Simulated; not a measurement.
# SO4: a trial structure relaxed, part 2 of 4

Where does SO4 go from the start given, ScAg4 type (I4/m, No. 87)?

DFT PBE, scalar-relativistic, plane waves, PAW.

### Step 3. A loose first relaxation

File input.yaml:

```yaml
crystal:
  lattice:
    - [-3.1745009545, 3.1745009545, 1.9646751724]
    - [3.1745009545, -3.1745009545, 1.9646751724]
    - [3.1745009545, 3.1745009545, -1.9646751724]
  atoms:
    - { symbol: S, position: [0.0, 0.0, 0.0] }
    - { symbol: O, position: [0.6, 0.2, 0.8], spin: 1.8 }
    - { symbol: O, position: [0.8, 0.6, 0.4], spin: 1.8 }
    - { symbol: O, position: [0.4, 0.8, 0.2], spin: 1.8 }
    - { symbol: O, position: [0.2, 0.4, 0.6], spin: 1.8 }
basis:
  ecutwfc: 420
kpoints:
  mp_grid: { grid: [6, 6, 6] }
hamiltonian:
  xc: pbe
scf:
  occupations: { method: gaussian, width: 0.1 }
  lower_state_search: "off"
output:
  forces: true
  stress: true
  eigenvalues: true
  populations: true
magnetization:
  spin_polarized: true
relax:
  adjacent_minimum: "off"
  f_tol: 0.04
  max_steps: 70
  cell: { stress_tol: 0.4 }
```

Started as:

```bash
$ dft run input.yaml --threads 1 --pin off --max-ram 2560MiB --backend cpu --events-out ev --progress --plain --runs-dir out
```

Log:

```text
Warning: RAYON_NUM_THREADS=1 ignored (pool sized by the plan → 1); use --threads N
Engine: dft, x86_64-unknown-linux-gnu
Pseudopotentials: kind: paw
Pseudopotential: S, paw, valence charge 6, recommended cutoff 420 eV (normal), S.paw
Pseudopotential: O, paw, valence charge 6, recommended cutoff 420 eV (normal), O.paw
Functional definition: PBE
  parameter kappa = 0.804
  parameter beta = 0.06672455060314922
  exchange = pbe_x(kappa = kappa, mu = beta*pi^2/3)
  correlation = pbe_c(beta = beta)
Crystal: 5 atoms, lattice volume = 79.196 Å³
Basis set: ecut = 420 eV, 1567 PW (Γ), exchange–correlation on 72×72×72 points (8 copies of the dense FFT grid, shifted against one another)
Bands: 24, of which v1, the nominal top of the filled ones, is band 15 counted from 1 (14 counted from 0)
Symmetry: 8 space group operations
Space group: I4/m (ITA 87), of the structure as read, at distance tolerance 4.3e-5 Å
Magnetic group: BNS 87.75 (UNI 735), of the structure as read, at distance tolerance 4.3e-5 Å
k-points: 36 of 216
Non-local potential: S, projectors of the file, l = 0: 2, l = 1: 2, l = 2: 2
Non-local potential: O, projectors of the file, l = 0: 2, l = 1: 2, l = 2: 1
PAW form: soft (Blöchl's): semilocal exchange-correlation on the pseudo side does not see the compensation charge
PAW one-centre angular grid: S, 110 points (default); XC on 64 Gauss nodes
PAW one-centre angular grid: O, 110 points (default); XC on 64 Gauss nodes
Starting moments: Σ|m| = 7.2 μB on 4 of 5 sites
Initial wavefunctions: pseudopotential atomic-orbital guess
Functional: x = pbe(κ = 0.804, μ = 0.2195149727645171), c = pbe(β = 0.06672455060314922)
iter 1 solved again at ethr=9.68e-4 eV; its pass at ethr=3.10e-3 eV (dr2=2.91e-1 eV) is discarded
SCF iter   1: F=—  HF=-3150.138434 eV  |F-HF|=—  |Δ(HF+E_count)|=         —  Δρ=1.19e-2 (↑1.19e-2 ↓1.18e-2)  dr2=2.90e-1  dr2_m=5.04e-2  M=6.273 μB ∫|m|=6.508 μB  β_m=0.30  ethr=9.68e-4  ⟨swp⟩=1.0  Hψ=10157  notcnv=0
preconditioner: auto → Kerker (q_TF=auto, 2.321 Å⁻¹)  [metal: Δε(μ)=0.014 eV  Ē_g=12.298 eV  σ=0.100 eV  W_gap=0.08  n_scr=16 (ndim 8)  ℏωp=22.9 eV  f_vac=0.000  D(μ)=6.63/eV (n_scr^D=70)]
spin=Collinear: Kerker preconditioning applied to the charge; magnetization (m = ρ↑ − ρ↓) channel mixes plain (no charge-response kernel on spin).
SCF iter   2: F=—  HF=-3150.172537 eV  |F-HF|=—  |Δ(HF+E_count)|=   3.41e-2  Δρ=9.79e-3 (↑7.38e-3 ↓9.79e-3)  dr2=9.50e-2  dr2_m=3.17e-2  M=6.385 μB ∫|m|=6.587 μB  β_m=0.30  ethr=9.66e-4  ⟨swp⟩=1.5  Hψ=1873  notcnv=0
SCF iter   3: F=—  HF=-3150.191376 eV  |F-HF|=—  |Δ(HF+E_count)|=   1.88e-2  Δρ=6.88e-3 (↑5.86e-3 ↓6.88e-3)  dr2=9.79e-3  dr2_m=2.78e-2  M=6.445 μB ∫|m|=6.634 μB  β_m=0.30  ethr=3.17e-4  ⟨swp⟩=2.5  Hψ=3014  notcnv=0
SCF iter   4: F=—  HF=-3150.215453 eV  |F-HF|=—  |Δ(HF+E_count)|=   2.41e-2  Δρ=5.68e-3 (↑5.53e-3 ↓5.68e-3)  dr2=1.93e-3  dr2_m=2.16e-2  M=6.477 μB ∫|m|=6.660 μB  β_m=1.00  ethr=3.26e-5  ⟨swp⟩=1.8  Hψ=2349  notcnv=0
SCF iter   5: F=—  HF=-3150.226753 eV  |F-HF|=—  |Δ(HF+E_count)|=   1.13e-2  Δρ=2.36e-3 (↑1.45e-3 ↓2.36e-3)  dr2=5.16e-3  dr2_m=1.83e-3  M=6.401 μB ∫|m|=6.646 μB  β_m=0.30  ethr=6.45e-6  ⟨swp⟩=2.0  Hψ=3207  notcnv=0
SCF iter   6: F=—  HF=-3150.237986 eV  |F-HF|=—  |Δ(HF+E_count)|=   1.12e-2  Δρ=2.22e-3 (↑1.05e-3 ↓2.22e-3)  dr2=1.04e-3  dr2_m=1.84e-3  M=6.458 μB ∫|m|=6.677 μB  β_m=1.00  ethr=6.45e-6  ⟨swp⟩=2.5  Hψ=2372  notcnv=0
SCF iter   7: F=—  HF=-3150.242877 eV  |F-HF|=—  |Δ(HF+E_count)|=   4.89e-3  Δρ=1.58e-3 (↑7.33e-4 ↓1.58e-3)  dr2=1.87e-3  dr2_m=4.62e-4  M=6.422 μB ∫|m|=6.666 μB  β_m=0.30  ethr=3.46e-6  ⟨swp⟩=2.0  Hψ=2940  notcnv=0
SCF iter   8: F=—  HF=-3150.247222 eV  |F-HF|=—  |Δ(HF+E_count)|=   4.35e-3  Δρ=1.39e-3 (↑8.10e-4 ↓1.39e-3)  dr2=2.40e-3  dr2_m=4.42e-4  M=6.412 μB ∫|m|=6.664 μB  β_m=0.30  ethr=3.46e-6  ⟨swp⟩=1.0  Hψ=1796  notcnv=0
SCF iter   9: F=—  HF=-3150.249264 eV  |F-HF|=—  |Δ(HF+E_count)|=   2.04e-3  Δρ=1.21e-3 (↑5.99e-4 ↓1.21e-3)  dr2=6.31e-4  dr2_m=3.78e-4  M=6.449 μB ∫|m|=6.686 μB  β_m=1.00  ethr=3.46e-6  ⟨swp⟩=1.0  Hψ=1724  notcnv=0
SCF iter  10: F=—  HF=-3150.250512 eV  |F-HF|=—  |Δ(HF+E_count)|=   1.25e-3  Δρ=1.20e-3 (↑1.12e-3 ↓1.20e-3)  dr2=1.90e-3  dr2_m=2.27e-4  M=6.464 μB ∫|m|=6.700 μB  β_m=1.00  ethr=2.10e-6  ⟨swp⟩=2.5  Hψ=2619  notcnv=0
SCF iter  11: F=—  HF=-3150.251340 eV  |F-HF|=—  |Δ(HF+E_count)|=   8.27e-4  Δρ=1.26e-3 (↑1.26e-3 ↓6.21e-4)  dr2=2.58e-3  dr2_m=2.45e-4  M=6.484 μB ∫|m|=6.720 μB  β_m=1.00  ethr=2.10e-6  ⟨swp⟩=2.4  Hψ=2604  notcnv=0
SCF iter  12: F=—  HF=-3150.252616 eV  |F-HF|=—  |Δ(HF+E_count)|=   1.28e-3  Δρ=2.18e-3 (↑2.18e-3 ↓1.10e-3)  dr2=5.61e-3  dr2_m=4.74e-4  M=6.503 μB ∫|m|=6.749 μB  β_m=1.00  ethr=2.10e-6  ⟨swp⟩=2.4  Hψ=2520  notcnv=0
SCF iter  13: F=—  HF=-3150.254085 eV  |F-HF|=—  |Δ(HF+E_count)|=   1.47e-3  Δρ=2.96e-3 (↑2.96e-3 ↓1.29e-3)  dr2=1.04e-2  dr2_m=8.00e-4  M=6.531 μB ∫|m|=6.794 μB  β_m=1.00  ethr=2.10e-6  ⟨swp⟩=2.0  Hψ=2426  notcnv=0
SCF iter  14: F=—  HF=-3150.256632 eV  |F-HF|=—  |Δ(HF+E_count)|=   2.55e-3  Δρ=4.08e-3 (↑4.08e-3 ↓1.97e-3)  dr2=2.22e-2  dr2_m=1.48e-3  M=6.584 μB ∫|m|=6.868 μB  β_m=1.00  ethr=2.10e-6  ⟨swp⟩=2.0  Hψ=2518  notcnv=0
SCF iter  15: F=—  HF=-3150.260339 eV  |F-HF|=—  |Δ(HF+E_count)|=   3.71e-3  Δρ=5.32e-3 (↑5.32e-3 ↓2.82e-3)  dr2=4.38e-2  dr2_m=2.53e-3  M=6.668 μB ∫|m|=6.973 μB  β_m=1.00  ethr=2.10e-6  ⟨swp⟩=2.0  Hψ=2610  notcnv=0  defer=1
SCF iter  16: F=—  HF=-3150.265623 eV  |F-HF|=—  |Δ(HF+E_count)|=   5.28e-3  Δρ=6.73e-3 (↑6.73e-3 ↓3.83e-3)  dr2=7.53e-2  dr2_m=3.70e-3  M=6.776 μB ∫|m|=7.099 μB  β_m=1.00  ethr=2.10e-6  ⟨swp⟩=2.1  Hψ=2623  notcnv=0  defer=1
SCF iter  17: F=—  HF=-3150.274136 eV  |F-HF|=—  |Δ(HF+E_count)|=   8.51e-3  Δρ=8.48e-3 (↑8.48e-3 ↓5.74e-3)  dr2=1.65e-1  dr2_m=7.85e-3  M=6.970 μB ∫|m|=7.295 μB  β_m=1.00  ethr=2.10e-6  ⟨swp⟩=2.1  Hψ=2817  notcnv=0  defer=2
SCF iter  18: F=—  HF=-3150.283410 eV  |F-HF|=—  |Δ(HF+E_count)|=   9.27e-3  Δρ=1.03e-2 (↑1.03e-2 ↓7.01e-3)  dr2=2.71e-1  dr2_m=1.03e-2  M=7.183 μB ∫|m|=7.504 μB  β_m=1.00  ethr=2.10e-6  ⟨swp⟩=2.0  Hψ=2850  notcnv=0  defer=2
SCF iter  19: F=—  HF=-3150.298549 eV  |F-HF|=—  |Δ(HF+E_count)|=   1.51e-2  Δρ=1.26e-2 (↑1.26e-2 ↓9.01e-3)  dr2=4.63e-1  dr2_m=1.58e-2  M=7.449 μB ∫|m|=7.759 μB  β_m=1.00  ethr=2.10e-6  ⟨swp⟩=2.0  Hψ=2811  notcnv=0  defer=2
SCF iter  20: F=—  HF=-3150.312598 eV  |F-HF|=—  |Δ(HF+E_count)|=   1.40e-2  Δρ=1.45e-2 (↑1.45e-2 ↓1.02e-2)  dr2=6.56e-1  dr2_m=1.73e-2  M=7.700 μB ∫|m|=8.001 μB  β_m=1.00  ethr=2.10e-6  ⟨swp⟩=2.0  Hψ=2813  notcnv=0  defer=6
SCF iter  21: F=—  HF=-3150.313106 eV  |F-HF|=—  |Δ(HF+E_count)|=   5.08e-4  Δρ=1.50e-2 (↑1.50e-2 ↓9.85e-3)  dr2=6.85e-1  dr2_m=1.19e-2  M=7.845 μB ∫|m|=8.143 μB  β_m=0.30  ethr=2.10e-6  ⟨swp⟩=2.0  Hψ=2789  notcnv=0  defer=10
Mixer restart at iter 21: flushing history
spin-set hold released at iteration 21 (site moments' squared step at or under half its running peak, from the soft ceiling on): the magnetisation degrees of freedom join the quasi-Newton model from the next iteration; the mixer history was flushed
SCF iter  22: F=—  HF=-3150.246763 eV  |F-HF|=—  |Δ(HF+E_count)|=   6.63e-2  Δρ=9.54e-3 (↑6.41e-3 ↓9.54e-3)  dr2=7.07e-2  dr2_m=2.62e-2  M=7.324 μB ∫|m|=7.652 μB  β_m=0.31  ethr=2.10e-6  ⟨swp⟩=3.3  Hψ=3769  notcnv=0  defer=18
SCF iter  23: F=—  HF=-3150.241823 eV  |F-HF|=—  |Δ(HF+E_count)|=   4.94e-3  Δρ=5.89e-3 (↑4.81e-3 ↓5.89e-3)  dr2=2.66e-2  dr2_m=1.31e-2  M=7.332 μB ∫|m|=7.657 μB  β_m=0.46  ethr=2.10e-6  ⟨swp⟩=2.0  Hψ=3182  notcnv=0  defer=81
SCF iter  24: F=—  HF=-3150.243640 eV  |F-HF|=—  |Δ(HF+E_count)|=   1.82e-3  Δρ=4.25e-3 (↑3.25e-3 ↓4.25e-3)  dr2=1.28e-2  dr2_m=8.90e-3  M=7.137 μB ∫|m|=7.469 μB  β_m=0.79  ethr=2.10e-6  ⟨swp⟩=2.0  Hψ=2749  notcnv=0  defer=100
SCF iter  25: F=—  HF=-3150.249805 eV  |F-HF|=—  |Δ(HF+E_count)|=   6.16e-3  Δρ=9.66e-4 (↑9.10e-4 ↓9.66e-4)  dr2=3.80e-4  dr2_m=5.68e-4  M=7.017 μB ∫|m|=7.351 μB  β_m=0.90  ethr=2.10e-6  ⟨swp⟩=2.6  Hψ=2878  notcnv=0  defer=112
SCF iter  26: F=—  HF=-3150.252621 eV  |F-HF|=—  |Δ(HF+E_count)|=   2.82e-3  Δρ=1.20e-3 (↑1.20e-3 ↓8.61e-4)  dr2=1.62e-3  dr2_m=5.77e-4  M=6.854 μB ∫|m|=7.200 μB  β_m=0.69  ethr=1.27e-6  ⟨swp⟩=2.5  Hψ=2966  notcnv=0  defer=136  recentre
SCF iter  27: F=—  HF=-3150.253166 eV  |F-HF|=—  |Δ(HF+E_count)|=   5.45e-4  Δρ=5.57e-4 (↑5.57e-4 ↓4.80e-4)  dr2=3.87e-5  dr2_m=1.81e-4  M=6.839 μB ∫|m|=7.186 μB  β_m=0.95  ethr=1.27e-6  ⟨swp⟩=2.1  Hψ=2402  notcnv=0  defer=137
SCF iter  28: F=—  HF=-3150.254468 eV  |F-HF|=—  |Δ(HF+E_count)|=   1.30e-3  Δρ=3.40e-4 (↑3.40e-4 ↓2.80e-4)  dr2=1.31e-4  dr2_m=5.29e-5  M=6.683 μB ∫|m|=7.047 μB  β_m=0.98  ethr=1.29e-7  ⟨swp⟩=3.0  Hψ=3576  notcnv=0  defer=137
SCF iter  29: F=—  HF=-3150.254668 eV  |F-HF|=—  |Δ(HF+E_count)|=   2.00e-4  Δρ=6.66e-5 (↑4.24e-5 ↓6.66e-5)  dr2=2.50e-6  dr2_m=1.49e-6  M=6.616 μB ∫|m|=6.988 μB  β_m=0.99  ethr=1.29e-7  ⟨swp⟩=2.8  Hψ=3043  notcnv=0  defer=137
SCF iter  30: F=—  HF=-3150.254672 eV  |F-HF|=—  |Δ(HF+E_count)|=   3.83e-6  Δρ=3.26e-5 (↑3.26e-5 ↓2.89e-5)  dr2=7.17e-7  dr2_m=4.21e-7  M=6.615 μB ∫|m|=6.987 μB  β_m=0.99  ethr=8.34e-9  ⟨swp⟩=2.0  Hψ=2716  notcnv=0  defer=135
SCF iter  31: F=—  HF=-3150.254675 eV  |F-HF|=—  |Δ(HF+E_count)|=   2.55e-6  Δρ=2.08e-5 (↑2.08e-5 ↓1.28e-5)  dr2=3.48e-7  dr2_m=1.49e-7  M=6.610 μB ∫|m|=6.981 μB  β_m=1.00  ethr=2.39e-9  ⟨swp⟩=2.5  Hψ=2891  notcnv=0  defer=135
SCF iter  32: F=—  HF=-3150.254675 eV  |F-HF|=—  |Δ(HF+E_count)|=   6.47e-7  Δρ=1.03e-5 (↑1.03e-5 ↓6.28e-6)  dr2=1.21e-7  dr2_m=3.46e-8  M=6.607 μB ∫|m|=6.978 μB  β_m=1.00  ethr=1.16e-9  ⟨swp⟩=2.5  Hψ=2903  notcnv=0  defer=135
SCF iter  33: F=-3150.254675 eV  HF=-3150.254675 eV  |F-HF|=3.77e-8  |Δ(HF+E_count)|=   1.22e-7  Δρ=5.65e-6 (↑5.65e-6 ↓5.25e-6)  dr2=6.12e-8  dr2_m=1.60e-8  M=6.607 μB ∫|m|=6.977 μB  ethr=3.33e-10  ⟨swp⟩=6.6  Hψ=7463  notcnv=0
SCF 1 converged in 33 iterations: F = -3150.254675 eV  dr2 = 6.12e-8
relax step   1: F+E_penalty+E_count = -3150.25467524 eV  Δ(F+E_penalty+E_count) = +0.000e0 eV  max|allowed force component| = 3.028e-1 eV/Å  Δτ_max = 0.0000 Å  P = -12.114 GPa  Ω = 79.196 Å³  (33 SCF iters, dr2 threshold 1.00e-7 eV, accepted)
[... from here on, the SCF cycles and remarks between the steps are left out, and one step in 2 is shown ...]
relax step   2: F+E_penalty+E_count = -3151.35254919 eV  Δ(F+E_penalty+E_count) = -1.098e0 eV  max|allowed force component| = 6.643e-1 eV/Å  Δτ_max = 0.0447 Å  P = -15.873 GPa  Ω = 68.338 Å³  energy of the carried Pulay correction = +4.764e-2 eV  (13 SCF iters, dr2 threshold 5.00e-7 eV, accepted)
relax step   4: F+E_penalty+E_count = -3153.49954322 eV  Δ(F+E_penalty+E_count) = -9.696e-1 eV  max|allowed force component| = 1.086e0 eV/Å  Δτ_max = 0.0722 Å  P = -7.359 GPa  Ω = 51.467 Å³  energy of the carried Pulay correction = +1.374e-1 eV  (7 SCF iters, dr2 threshold 5.00e-7 eV, accepted)
relax step   6: F+E_penalty+E_count = -3154.94181087 eV  Δ(F+E_penalty+E_count) = -9.658e-1 eV  max|allowed force component| = 4.040e-1 eV/Å  Δτ_max = 0.1526 Å  P = +10.361 GPa  Ω = 47.617 Å³  energy of the carried Pulay correction = +1.613e-1 eV  (9 SCF iters, dr2 threshold 5.00e-7 eV, accepted)
relax step   8: F+E_penalty+E_count = -3155.78811623 eV  Δ(F+E_penalty+E_count) = -3.429e-1 eV  max|allowed force component| = 1.986e-1 eV/Å  Δτ_max = 0.0508 Å  P = +6.147 GPa  Ω = 48.626 Å³  energy of the carried Pulay correction = +1.549e-1 eV  (8 SCF iters, dr2 threshold 5.00e-7 eV, accepted)
relax step  10: F+E_penalty+E_count = -3155.96330043 eV  Δ(F+E_penalty+E_count) = -1.858e-2 eV  max|allowed force component| = 2.248e-1 eV/Å  Δτ_max = 0.0622 Å  P = -2.579 GPa  Ω = 59.074 Å³  energy of the carried Pulay correction = +9.423e-2 eV  (8 SCF iters, dr2 threshold 5.00e-7 eV, accepted)
relax step  12: F+E_penalty+E_count = -3155.99209023 eV  Δ(F+E_penalty+E_count) = +9.754e-4 eV  max|allowed force component| = 1.266e-2 eV/Å  Δτ_max = 0.0116 Å  P = -0.089 GPa  Ω = 58.865 Å³  energy of the carried Pulay correction = +9.535e-2 eV  (6 SCF iters, dr2 threshold 5.00e-7 eV, accepted)
relax step  14: F+E_penalty+E_count = -3155.99900557 eV  Δ(F+E_penalty+E_count) = +9.432e-4 eV  max|allowed force component| = 2.717e-3 eV/Å  Δτ_max = 0.0137 Å  P = +0.021 GPa  Ω = 59.396 Å³  energy of the carried Pulay correction = -2.561e-3 eV  (6 SCF iters, dr2 threshold 5.00e-7 eV, accepted)
relax step  15: F+E_penalty+E_count = -3156.00179021 eV  Δ(F+E_penalty+E_count) = -2.785e-3 eV  max|allowed force component| = 2.750e-3 eV/Å  Δτ_max = 0.0000 Å  P = +0.104 GPa  Ω = 59.396 Å³  stress off target by 1.62e-1 GPa  SCF on the basis re-selected at this cell (its energy is not comparable with the rows above)  (5 SCF iters)
[... 1 line left out ...]
SCF converged after 5 iterations
Magnetization: 4.0000 μB (17.0000 up, 13.0000 down)
Absolute magnetization: 4.1620 μB (∫|ρ↑−ρ↓|, with the PAW one-centre terms)
Spin contamination: 0.0271 ħ² per cell (⟨S²⟩ above its minimum at these occupations)
Per-site moments (μB) at R_I (Å): [(0.002565986009852484, 0.8325989305228916), (0.9269493408166131, 0.8325989305228916), (0.9269493408166127, 0.8325989305228917), (0.926949340816613, 0.8325989305228919), (0.9269493408166125, 0.8325989305228916)]
Free energy (F): -3156.001790 eV
Harris-Foulkes:  -3156.001790 eV  (|F-HF|=1.00e-9)
Internal energy: -3155.988873 eV  (E = F + TS)
E sigma→0 (E₀):  -3155.995332 eV
Entropy (-TS):   -0.012917 eV (-2.583 meV/atom)
Fermi energy:    3.435317 eV
--- Per-component energies (eV) ---
  E_band       = -130.908372
  E_kinetic    = 782.176937
  E_local      = -1718.672663  (includes V_loc(G=0)·N_el)
  E_nonlocal   = 226.060400
  E_hartree    = 587.294628
  E_xc         = -383.912006
  E_vxc        = -453.020227  (∫ρ·V_xc dr)
  E_paw        = -1227.070913  (= ΣΔE_a)
  E_vpaw       = -142.051126  (= ΣTr[D̂ρ^β])
  E_aug_tail   = 0.008924  (compensation charges beyond the density's cutoff)
  E_ewald      = -1421.874180
  E_smearing   = -0.012917  (= −TS)
  E_closure    = 0.000000  (closes the sum)
  Σ components = -3156.001790   (vs F -3156.001790, Δ=0.00e0)
--- Forces (eV/Å), atoms counted from 1 ---
  atom   1  S      0.00000000    -0.00000000     0.00000000
  atom   2  O      0.00274959     0.00071793     0.00000000
  atom   3  O      0.00071793    -0.00274959     0.00000000
  atom   4  O     -0.00274959    -0.00071793     0.00000000
  atom   5  O     -0.00071793     0.00274959     0.00000000
  max |Σ_I F_I| component: 8.67e-19 eV/Å
--- Stress (GPa, compression-positive) ---
        0.161766       0.000003       0.000000
       -0.000003       0.161766      -0.000000
        0.000000      -0.000000      -0.010543
  P = ⅓ Tr σ = 0.1043 GPa (1.043 kbar)
--- Band table (eV; the first three rows and the last of 72) ---
  k-point 0 ↑: bands = ["-18.6683", "-15.4015", "-15.4015", "-13.6612", "-8.3883", "-2.3475", "-2.3475", "-2.3421", "-0.9106", "1.2734", "1.3578", "1.3578", "1.9794", "1.9794", "2.1767", "2.2710", "2.5816", "6.3210", "6.3210", "8.0480", "12.4098", "13.9950", "16.6657", "18.0242"]
  k-point 1 ↑: bands = ["-18.6407", "-15.4745", "-15.3800", "-13.6886", "-8.3179", "-2.4296", "-2.3930", "-2.0415", "-0.9299", "1.1924", "1.3404", "1.3949", "1.8262", "1.9543", "2.1718", "2.2903", "2.6007", "6.2417", "6.3693", "8.0269", "12.4231", "14.1907", "16.6397", "17.7449"]
  k-point 2 ↑: bands = ["-18.5828", "-15.6200", "-15.3345", "-13.7470", "-8.1797", "-2.5450", "-2.1843", "-1.7463", "-0.9672", "0.9200", "1.3074", "1.4682", "1.7400", "1.8832", "2.0336", "2.3264", "2.6300", "6.1010", "6.4655", "7.9844", "12.4484", "14.6325", "16.5136", "17.3922"]
  k-point 35 ↓: bands = ["-17.5036", "-14.0922", "-14.0922", "-12.2312", "-6.9302", "-0.8356", "-0.8356", "-0.3788", "0.5743", "2.6162", "2.6162", "2.6460", "2.6460", "2.8757", "3.5354", "3.6910", "4.7394", "7.1721", "7.1721", "8.3552", "12.5997", "15.1780", "17.1117", "17.6900"]
--- Relaxed structure (13 steps of the walk, 13 accepted, 2 SCFs on fresh bases) ---
  F+E_penalty+E_count = -3156.00179021 eV   max|allowed force component| = 2.750e-3 eV/Å   (the final SCF, on the basis selected at the relaxed cell)
  cell:  # Å, volume = 59.3958 Å³
    - [-3.351524969516044, 3.351524969516044, 1.3219375744593425]
    - [3.351524969516044, -3.351524969516044, 1.3219375744593425]
    - [3.351524969516044, 3.351524969516044, -1.3219375744593425]
  atoms:
    - { symbol: S, position: [2.1858219617389116e-19, 3.5690374219018185e-19, 5.754859383640733e-19] }
    - { symbol: O, position: [0.5445926935405857, 0.27686062044694704, 0.8214533139875327] }
    - { symbol: O, position: [0.7231393795530531, 0.5445926935405857, 0.26773207309363883] }
    - { symbol: O, position: [0.45540730645941424, 0.7231393795530531, 0.17854668601246731] }
    - { symbol: O, position: [0.276860620446947, 0.45540730645941435, 0.7322679269063613] }
--- Löwdin populations: 5 sites ---
  site symbol       q [e]    m [muB]
     0      S      4.5072    -0.0333
     1      O      6.3028     1.0157
     2      O      6.3028     1.0157
     3      O      6.3028     1.0157
     4      O      6.3028     1.0157
  spilling = 0.009388 (of n_electrons = 30.000000)
```

It took 61 s on 1 thread of Intel Xeon 6975P-C (Granite Rapids), shared host; peak memory 0.45 GiB.

Relaxation path:

```csv
step,E - E(step 1) (eV/cell),largest force component (eV/Å),pressure (GPa),volume (Å³)
1,0.0000,0.3028,-12.11,79.20
2,-1.0979,0.6643,-15.87,68.34
3,-2.2752,1.0428,-15.47,59.41
4,-3.2449,1.0860,-7.36,51.47
5,-3.7213,0.8293,8.91,45.96
6,-4.6871,0.4040,10.36,47.62
7,-5.1906,0.2478,6.98,48.18
8,-5.5334,0.1986,6.15,48.63
9,-5.6900,0.0584,3.99,52.76
10,-5.7086,0.2248,-2.58,59.07
11,-5.7384,0.0106,-0.06,58.48
12,-5.7374,0.0127,-0.09,58.86
13,-5.7453,0.0122,-0.07,58.86
14,-5.7443,0.0027,0.02,59.40
15,-5.7471,0.0027,0.10,59.40
```

Step 1 is the start. Steps 13, 15 each repeat the geometry before them on a plane-wave basis chosen anew, so the energy can jump there without any move.

Lengths and angles in the start's conventional setting:

|  | before | after | change |
| --- | --- | --- | --- |
| a (Å) | 6.349 | 6.703 | +5.6 % |
| b (Å) | 6.349 | 6.703 | +5.6 % |
| c (Å) | 3.929 | 2.644 | -32.7 % |
| volume (Å³/atom) | 15.84 | 11.88 | -25.0 % |
| shortest distance (Å) | 2.809 | 2.018 | -28.1 % |
| space group (0.01 Å) | I4/m | I4/m | same |

Forces and stress were held to the start's 8 operations: a distortion of lower symmetry was not tested.

By site:

```csv
atom,moment in the atom's sphere (μB),Löwdin electrons
S1,0.00,4.51
O2,0.93,6.30
O3,0.93,6.30
O4,0.93,6.30
O5,0.93,6.30
```

The Löwdin counts miss 0.28 of the 30 electrons, which the atomic orbitals do not span, so they are no charges.

[end of part 2 of 4]
